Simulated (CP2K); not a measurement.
# BSiPNH7 (SMILES BP[SiH2]N): PM3, part 2 of 2

CP2K 2026.2. Earlier steps stand in the parts before.

### 3 The triplet

File molecule.pdb:

```
HETATM    1 B    MOL A   1      -0.397   2.313   0.498  1.00  0.00           B
HETATM    2 P    MOL A   1       0.697   0.860   0.613  1.00  0.00           P
HETATM    3 Si   MOL A   1      -0.484  -0.862  -0.177  1.00  0.00          SI
HETATM    4 N    MOL A   1       0.634  -2.160  -0.133  1.00  0.00           N
HETATM    5 H    MOL A   1      -0.018   3.316   0.031  1.00  0.00           H
HETATM    6 H    MOL A   1      -1.446   2.257   1.015  1.00  0.00           H
HETATM    7 H    MOL A   1       1.608   1.061  -0.403  1.00  0.00           H
HETATM    8 H    MOL A   1      -1.044  -0.587  -1.515  1.00  0.00           H
HETATM    9 H    MOL A   1      -1.574  -1.144   0.758  1.00  0.00           H
HETATM   10 H    MOL A   1       0.397  -3.063  -0.504  1.00  0.00           H
HETATM   11 H    MOL A   1       1.625  -1.990  -0.181  1.00  0.00           H
END
```

File gas.inp:

```
&FORCE_EVAL
   METHOD QS
   &DFT
      CHARGE 0
      MULTIPLICITY 3
      UKS T
      &QS
         METHOD PM3
         EPS_DEFAULT 1.0E-10
         &SE
            &COULOMB
               CUTOFF [angstrom] 50
               RC_RANGE [angstrom] 0
            &END COULOMB
            &EXCHANGE
               CUTOFF [angstrom] 50
               RC_RANGE [angstrom] 0
            &END EXCHANGE
         &END SE
      &END QS
      &POISSON
         PERIODIC NONE
         POISSON_SOLVER ANALYTIC
      &END POISSON
      &SCF
         SCF_GUESS ATOMIC
         EPS_SCF 1.0E-06
         MAX_SCF 50
         &OT ON
            MINIMIZER CG
            PRECONDITIONER FULL_SINGLE_INVERSE
         &END OT
         &OUTER_SCF
            EPS_SCF 1.0E-06
            MAX_SCF 5
         &END OUTER_SCF
      &END SCF
      &PRINT
         &MOMENTS
            PERIODIC F
            REFERENCE COM
            MAX_MOMENT 1
         &END MOMENTS
         &MO_CUBES
            NLUMO 3
            NHOMO -1
            WRITE_CUBE F
         &END MO_CUBES
         &HIRSHFELD OFF
         &END HIRSHFELD
      &END PRINT
   &END DFT
   &SUBSYS
      &CELL
         ABC [angstrom] 13.2 16.4 12.5
         PERIODIC NONE
      &END CELL
      &TOPOLOGY
         COORD_FILE_NAME molecule.pdb
         COORD_FILE_FORMAT PDB
         CONN_FILE_FORMAT OFF
         &CENTER_COORDINATES
         &END CENTER_COORDINATES
      &END TOPOLOGY
   &END SUBSYS
&END FORCE_EVAL
&GLOBAL
   PROJECT gas
   RUN_TYPE ENERGY
   PRINT_LEVEL MEDIUM
&END GLOBAL
```

Run with:

```bash
$ OMP_NUM_THREADS=1 cp2k.psmp -i gas.inp > gas.out 2>&1
```

Standard output:

```text
CP2K| version string:                                       CP2K version 2026.2
 CP2K| Input file name                                                   gas.inp

 GLOBAL| Basis set file name                                           BASIS_SET
 GLOBAL| Potential file name                                           POTENTIAL
 GLOBAL| Coordinate file name                                       molecule.pdb
 GLOBAL| Method name                                                        CP2K
 GLOBAL| Project name                                                        gas
 GLOBAL| Run type                                                         ENERGY
 GLOBAL| FFT library                                                       FFTW3
 GLOBAL| Diagonalization library                                       ScaLAPACK
 GLOBAL| Global print level                                               MEDIUM
 GLOBAL| Total number of message passing processes                             1
 GLOBAL| Number of threads for this process                                    1
 GLOBAL| CPU model name                                                  UNKNOWN

 CELL| Volume [angstrom^3]:                                          2706.000000
 CELL| Vector a [angstrom]:      13.200     0.000     0.000   |a| =    13.200000
 CELL| Vector b [angstrom]:       0.000    16.400     0.000   |b| =    16.400000
 CELL| Vector c [angstrom]:       0.000     0.000    12.500   |c| =    12.500000
 CELL| Angle (b,c), alpha [degree]:                                    90.000000
 CELL| Angle (a,c), beta  [degree]:                                    90.000000
 CELL| Angle (a,b), gamma [degree]:                                    90.000000
 CELL| Numerically orthorhombic:                                             YES
 CELL| Periodicity                                                          NONE

                                   2008 - 2015

 SEMIEMPIRICAL|                             Coulomb Integral cutoff/taper values
 SEMIEMPIRICAL| Cutoff [a.u.]                                             94.486
 SEMIEMPIRICAL| Taper  [a.u.]                                             94.486
 SEMIEMPIRICAL| Range  [a.u.]                                              0.000

 SEMIEMPIRICAL|                            Exchange Integral cutoff/taper values
 SEMIEMPIRICAL| Cutoff [a.u.]                                             94.486
 SEMIEMPIRICAL| Taper  [a.u.]                                             94.486
 SEMIEMPIRICAL| Range  [a.u.]                                              0.000

 ATOMIC KIND INFORMATION

  1. Atomic kind: B                                     Number of atoms:       1

     Orbital Basis Set                                              Boron_STO-6G

       Number of orbital shell sets:                                           2
       Number of orbital shells:                                               2
       Number of primitive Cartesian functions:                               12
       Number of Cartesian basis functions:                                    4
       Number of spherical basis functions:                                    4
       Norm type:                                                              2

     AE Potential information for                                          Boron
       Gaussian exponent of the core charge distribution:               2.974420
       Electronic configuration (s p d ...):                       2   1   0   0

  2. Atomic kind: P                                     Number of atoms:       1

     Orbital Basis Set                                         Phosphorus_STO-6G

       Number of orbital shell sets:                                           2
       Number of orbital shells:                                               2
       Number of primitive Cartesian functions:                               12
       Number of Cartesian basis functions:                                    4
       Number of spherical basis functions:                                    4
       Norm type:                                                              2

     AE Potential information for                                     Phosphorus
       Gaussian exponent of the core charge distribution:               1.779993
       Electronic configuration (s p d ...):                       2   3   0   0

  3. Atomic kind: SI                                    Number of atoms:       1

     Orbital Basis Set                                            Silicon_STO-6G

       Number of orbital shell sets:                                           2
       Number of orbital shells:                                               2
       Number of primitive Cartesian functions:                               12
       Number of Cartesian basis functions:                                    4
       Number of spherical basis functions:                                    4
       Norm type:                                                              2

     AE Potential information for                                        Silicon
       Gaussian exponent of the core charge distribution:               1.623245
       Electronic configuration (s p d ...):                       2   2   0   0

  4. Atomic kind: N                                     Number of atoms:       1

     Orbital Basis Set                                           Nitrogen_STO-6G

       Number of orbital shell sets:                                           2
       Number of orbital shells:                                               2
       Number of primitive Cartesian functions:                               12
       Number of Cartesian basis functions:                                    4
       Number of spherical basis functions:                                    4
       Norm type:                                                              2

     AE Potential information for                                       Nitrogen
       Gaussian exponent of the core charge distribution:               3.555556
       Electronic configuration (s p d ...):                       2   3   0   0

  5. Atomic kind: H                                     Number of atoms:       7

     Orbital Basis Set                                           Hydrogen_STO-6G

       Number of orbital shell sets:                                           1
       Number of orbital shells:                                               1
       Number of primitive Cartesian functions:                                6
       Number of Cartesian basis functions:                                    1
       Number of spherical basis functions:                                    1
       Norm type:                                                              2

     AE Potential information for                                       Hydrogen
       Gaussian exponent of the core charge distribution:              12.500000
       Electronic configuration (s p d ...):                       1   0   0   0

 MOLECULE KIND INFORMATION

 All atoms are their own molecule, skipping detailed information

 TOTAL NUMBERS AND MAXIMUM NUMBERS

  Total number of            - Atomic kinds:                                   5
                             - Atoms:                                         11
                             - Shell sets:                                    15
                             - Shells:                                        15
                             - Primitive Cartesian functions:                 90
                             - Cartesian basis functions:                     23
                             - Spherical basis functions:                     23

  Maximum angular momentum of the orbital basis functions:                     1

 MODULE QUICKSTEP: ATOMIC COORDINATES IN ANGSTROM

   Atom Kind Element         X             Y             Z       Z(eff)     Mass
      1    1 B     5      6.177500     10.386500      6.998000   3.0000  10.8110
      2    2 P    15      7.271500      8.933500      7.113000   5.0000  30.9738
      3    3 SI   14      6.090500      7.211500      6.323000   4.0000  28.0855
[... 7 lines of this table left out ...]
     11    5 H     1      8.199500      6.083500      6.319000   1.0000   1.0079

 SCF PARAMETERS         Density guess:                                    ATOMIC
                        --------------------------------------------------------
                        max_scf:                                              50
                        max_scf_history:                                       0
                        max_diis:                                              4
                        --------------------------------------------------------
                        eps_scf:                                        1.00E-06
                        eps_scf_history:                                0.00E+00
                        eps_diis:                                       0.00E+00
                        eps_eigval:                                     1.00E-05
                        --------------------------------------------------------
                        level_shift [a.u.]:                             0.000000
                        --------------------------------------------------------
                        Outer loop SCF in use
                        No variables optimised in outer loop
                        eps_scf                                         1.00E-06
                        max_scf                                                5
                        No outer loop optimization
                        step_size                                       5.00E-01

 PW_GRID| Information for grid number                                          1
 PW_GRID| Cutoff [a.u.]                                                      1.0
 PW_GRID| spherical cutoff:                                                   NO
 PW_GRID|   Bounds   1             -6       5                Points:          12
 PW_GRID|   Bounds   2             -7       7                Points:          15
 PW_GRID|   Bounds   3             -6       5                Points:          12
 PW_GRID| Volume element (a.u.^3)   8.454         Volume (a.u.^3)     18260.9934
 PW_GRID| Grid span                                                    FULLSPACE

 POISSON| Solver                                                        ANALYTIC
 POISSON| Periodicity                                                       NONE

 Extrapolation method: initial_guess

 Spin 1

 Number of electrons:                                                         13
 Number of occupied orbitals:                                                 13
 Number of molecular orbitals:                                                13

 Spin 2

 Number of electrons:                                                         11
 Number of occupied orbitals:                                                 11
 Number of molecular orbitals:                                                11

 Number of orbital functions:                                                 23
 Number of independent orbital functions:                                     23

 SCF WAVEFUNCTION OPTIMIZATION

  ----------------------------------- OT ---------------------------------------
  Minimizer      : CG                  : conjugate gradient
  Preconditioner : FULL_SINGLE_INVERSE : inversion of
                                         H + eS - 2*(Sc)(c^T*H*c+const)(Sc)^T
  Precond_solver : DEFAULT
  Line search    : 2PNT                : 2 energies, one gradient
  stepsize       :    0.08000000                  energy_gap     :    0.08000000
  eps_taylor     :   0.10000E-15                  max_taylor     :             4
  ----------------------------------- OT ---------------------------------------

  Step     Update method      Time    Convergence         Total energy    Change
  ------------------------------------------------------------------------------
     1 OT CG       0.80E-01    0.0     0.14539599       -15.0420403154 -1.50E+01
     - OT LS       0.28E+00    0.0                      -15.8429558681
     2 OT CG       0.28E+00    0.0     0.13583706       -16.0268663863 -9.85E-01
[... 95 lines of this table left out ...]
    50 OT CG       0.31E+00    0.0     0.00253014       -19.0867392777 -7.59E-04

  Leaving inner SCF loop after reaching    50 steps.

  Core-core repulsion energy [eV]:                           1181.04897677475537
  Core Hamiltonian energy [eV]:                              -742.38570602546451
  Two-electron integral energy [eV]:                        -1916.07971961089766
  Electronic energy [eV]:                                   -1700.42556583091323

  Total energy [eV]:                                         -519.37658905615797

  Atomic reference energy [eV]:                               521.56165001422085
  Heat of formation [kcal/mol]:                                50.38870673131026

  outer SCF iter =    1 RMS gradient =   0.25E-02 energy =        -19.0867392777

  ----------------------------------- OT ---------------------------------------
  Minimizer      : CG                  : conjugate gradient
  Preconditioner : FULL_SINGLE_INVERSE : inversion of
                                         H + eS - 2*(Sc)(c^T*H*c+const)(Sc)^T
  Precond_solver : DEFAULT
  Line search    : 2PNT                : 2 energies, one gradient
  stepsize       :    0.08000000                  energy_gap     :    0.08000000
  eps_taylor     :   0.10000E-15                  max_taylor     :             4
  ----------------------------------- OT ---------------------------------------

  Step     Update method      Time    Convergence         Total energy    Change
  ------------------------------------------------------------------------------
     1 OT CG       0.80E-01    0.0     0.00416395       -19.0872496399 -5.10E-04
     - OT LS       0.32E+00    0.0                      -19.0879555143
     2 OT CG       0.32E+00    0.0     0.00213377       -19.0893552477 -2.11E-03
[... 37 lines of this table left out ...]
    21 OT CG       0.50E+00    0.0     0.00000071       -19.0908930823 -1.73E-10

  *** SCF run converged in    21 steps ***

  Core-core repulsion energy [eV]:                           1181.04897677475537
  Core Hamiltonian energy [eV]:                              -742.41136364247279
  Two-electron integral energy [eV]:                        -1916.25446591925061
  Electronic energy [eV]:                                   -1700.53859660209810

  Total energy [eV]:                                         -519.48961982734284

  Atomic reference energy [eV]:                               521.56165001422085
  Heat of formation [kcal/mol]:                                47.78215501941015

  outer SCF iter =    2 RMS gradient =   0.71E-06 energy =        -19.0908930823
  outer SCF loop converged in   2 iterations or  140 steps

 POPULATION ANALYSIS

 # Atom  Element  Kind  Atomic population (alpha,beta)   Net charge  Spin moment
      1     B        1           1.350166     1.343161     0.306673     0.007006
      2     P        2           2.666927     2.619336    -0.286263     0.047591
      3     SI       3           2.122678     1.725882     0.151440     0.396796
[... 7 lines of this table left out ...]
     11     H        5           0.471585     0.476226     0.052189    -0.004641
 # Total charge and spin        13.000000    11.000000    -0.000000

 SE_DIPOLE| Dipole type                                             non-periodic
 SE_DIPOLE| Moment [a.u.]          -0.08395289       1.18745544       0.87171327
 SE_DIPOLE| Moment [Debye]         -0.21338693       3.01821038       2.21567392
 SE_DIPOLE| Derivative [a.u.]       0.00000000       0.00000000       0.00000000

 *** WARNING in qs_scf_post_se.F:140 :: Printing of MO cube files not ***
 *** implemented for Semi-Empirical method.                           ***

 ENERGY| Total FORCE_EVAL ( QS ) energy [hartree]            -19.090893082314786

 MEMORY| Estimated peak process memory [MiB]                                 139

 -------------------------------------------------------------------------------
 ----                             MULTIGRID INFO                            ----
 -------------------------------------------------------------------------------
 total grid count     :          2970              cutoff [a.u.]            1.00

 -------------------------------------------------------------------------------
 -                                                                             -
 -                                T I M I N G                                  -
 -                                                                             -
 -------------------------------------------------------------------------------
 SUBROUTINE                       CALLS  ASD         SELF TIME        TOTAL TIME
                                MAXIMUM       AVERAGE  MAXIMUM  AVERAGE  MAXIMUM
 CP2K                                 1  1.0    0.003    0.003    1.982    1.982
 qs_energies                          1  2.0    0.000    0.000    1.970    1.970
 scf_env_do_scf                       1  3.0    0.000    0.000    1.965    1.965
 scf_env_do_scf_inner_loop          140  4.0    0.008    0.008    1.937    1.937
 qs_scf_new_mos                     140  5.0    0.001    0.001    1.751    1.751
 qs_scf_loop_do_ot                  140  6.0    0.001    0.001    1.750    1.750
 ot_scf_mini                        140  7.0    0.002    0.002    1.626    1.626
 dbcsr_multiply_generic            3891 10.0    0.093    0.093    1.497    1.497
 ot_mini                            140  8.0    0.001    0.001    0.835    0.835
 qs_ot_get_derivative               142  9.0    0.001    0.001    0.748    0.748
 make_m2s                          7782 11.0    0.045    0.045    0.626    0.626
 qs_ot_get_p                        284  8.0    0.001    0.001    0.568    0.568
 qs_ot_get_derivative_diag          109 10.0    0.002    0.002    0.430    0.430
 multiply_cannon                   3891 11.0    0.237    0.237    0.408    0.408
 make_images                       7782 12.0    0.124    0.124    0.336    0.336
 -------------------------------------------------------------------------------

 -------------------------------------------------------------------------------
```

Run time: 2.4 s. Hardware: 1 thread of Arm Neoverse N1, shared host; peak memory 0.14 GiB.

### 4 Results

This closing draws on all 2 parts.

At PM3:

| quantity | value |
| --- | --- |
| singlet: total energy | -19.15675 Eh |
| singlet: dipole moment | 2.47 D |
| singlet: heat of formation | 6.5 kcal/mol |
| triplet: total energy | -19.09089 Eh |
| triplet: dipole moment | 3.75 D |
| triplet: heat of formation | 47.8 kcal/mol |
| vertical energy of the triplet above the singlet | 1.792 eV |

In words: At this shape the triplet lies 1.79 eV (41 kcal/mol) above the singlet.
